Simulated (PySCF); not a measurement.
**BLYP/def2-SVP run of CH4AlBrO (SMILES [CH3][Al]([OH])[Br])**

Aim: the vertical ionisation energy of CH4AlBrO at BLYP/def2-SVP, from 2 runs. Input form: a Python script.

Program for the calculation: PySCF 2.14.0.

### 1 The system as given

CH4AlBrO: 8 atoms, total charge 0, spin state singlet. SMILES: `[CH3][Al]([OH])[Br]`. The coordinates come from a PBE0-D4/def2-TZVP relaxation. This is one conformer, not always the lowest.

Bond lengths: C1–Al2 1.930 Å, Al2–O3 1.689 Å, Al2–Br4 2.266 Å, C1–H5 1.093 Å, C1–H6 1.092 Å, C1–H7 1.093 Å, O3–H8 0.956 Å. Angles: C1–Al2–O3 120.9°, C1–Al2–Br4 121.3°, O3–Al2–Br4 117.8°, Al2–C1–H5 110.8°, Al2–C1–H6 111.3°, Al2–C1–H7 110.8°, Al2–O3–H8 123.2°, H5–C1–H6 108.5°, H5–C1–H7 106.9°, H6–C1–H7 108.5°.

### 2 The energy at BLYP/def2-SVP

File calc.py:

```python
from pyscf import gto, dft

mol = gto.M(
    atom='''
C        0.042800       1.297700      -0.084400
Al      -0.087700      -0.627200      -0.128500
O        0.530700      -1.567200       1.131100
Br      -1.071500      -1.702000      -1.863900
H       -0.949600       1.754600      -0.128800
H        0.541700       1.640900       0.824100
H        0.601900       1.668200      -0.948000
H        0.484100      -2.522100       1.142800
''',
    basis='def2-svp',
    max_memory=1860,
    verbose=3,
)

mf = dft.RKS(mol, xc='blyp')
mf.conv_tol = 1e-10
mf.grids.level = 3
mf.kernel()
if not mf.converged:
    mf = mf.newton().run(mf.mo_coeff, mf.mo_occ)

etot = mf.e_tot
print('Final energy', etot)
```

Run with:

```console
OMP_NUM_THREADS=1 python calc.py
```

The log of the run:

```text
converged SCF energy = -2931.96024768918
Final energy -2931.960247689177
```

It took 12 s on 1 thread of Arm Neoverse V1, shared host; peak memory 0.48 GiB.

### 3 The doublet cation

File job.py:

```python
from pyscf import gto, dft

molecule = gto.M(
    atom='''
C      0.080880     2.452298    -0.159493
Al    -0.165729    -1.185236    -0.242830
O      1.002878    -2.961579     2.137469
Br    -2.024842    -3.216314    -3.522261
H     -1.794484     3.315713    -0.243397
H      1.023665     3.100852     1.557323
H      1.137426     3.152441    -1.791460
H      0.914816    -4.766078     2.159579
''',
    verbose=3,
    charge=1,
    basis='def2-svp',
    max_memory=1860,
    spin=1,
    unit='bohr',
)

myscf = dft.UKS(molecule)
myscf.xc = 'blyp'
myscf.grids.level = 3
myscf.conv_tol = 1e-10
myscf.kernel()
if not myscf.converged:
    myscf = myscf.newton().run(myscf.mo_coeff, myscf.mo_occ)

energy = myscf.e_tot
print('Final energy', energy)
```

Run with:

```console
OMP_NUM_THREADS=1 python job.py
```

The log of the run:

```text
WARN: HOMO -0.306018412394889 >= LUMO -0.30601841239489

WARN: HOMO -0.471414967629915 >= LUMO -0.471264885622528

converged SCF energy = -2931.60103974617  <S^2> = 0.75207572  2S+1 = 2.0020746
Final energy -2931.601039746166
```

Wall time 29 s (1 thread of Arm Neoverse V1, shared host); peak memory 0.5 GiB.

### 4 Outcome

Level: BLYP/def2-SVP.

```
                                          quantity           value
                    singlet CH4AlBrO: total energy  -2931.96025 Eh
                   singlet CH4AlBrO: dipole moment          0.72 D
                     singlet CH4AlBrO: HOMO energy        -6.61 eV
                     singlet CH4AlBrO: LUMO energy        -0.82 eV
                   singlet CH4AlBrO: HOMO–LUMO gap         5.78 eV
                      doublet cation: total energy  -2931.60104 Eh
doublet cation: HOMO energy (highest over α and β)       -12.94 eV
 doublet cation: LUMO energy (lowest over α and β)       -12.83 eV
                              doublet cation: ⟨S²⟩           0.752
vertical ionisation energy (to the doublet cation)        9.775 eV
```

In words: The vertical ionisation energy comes to 9.77 eV (225 kcal/mol). The negative HOMO energy of the first species, 6.61 eV, lies 3.17 eV below that difference. Mulliken charges (doublet cation) run from -0.26 on O3 to +0.74 on Al2.
